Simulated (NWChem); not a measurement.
```tsv
	SMILES	formula	geometry optimised at
A	C(C(C)C)C	C5H12	PBE0/def2-SVP
B	CCB(OC)OC	C4H11BO2	PBE0/def2-SVP
C	CCC(C)=O	C4H8O	PBE0/def2-SVP
D	C1=CSCC1	C4H6S	PBE0/def2-SVP
```

**Question.** Rank by dipole moment, lowest first, as NWChem gives it at B3LYP/6-311++G**. Flexible species stand in one conformer each, which need not be the lowest.

**Answer.** A (0.15 D), D (1.62 D), B (2.12 D), C (3.08 D)
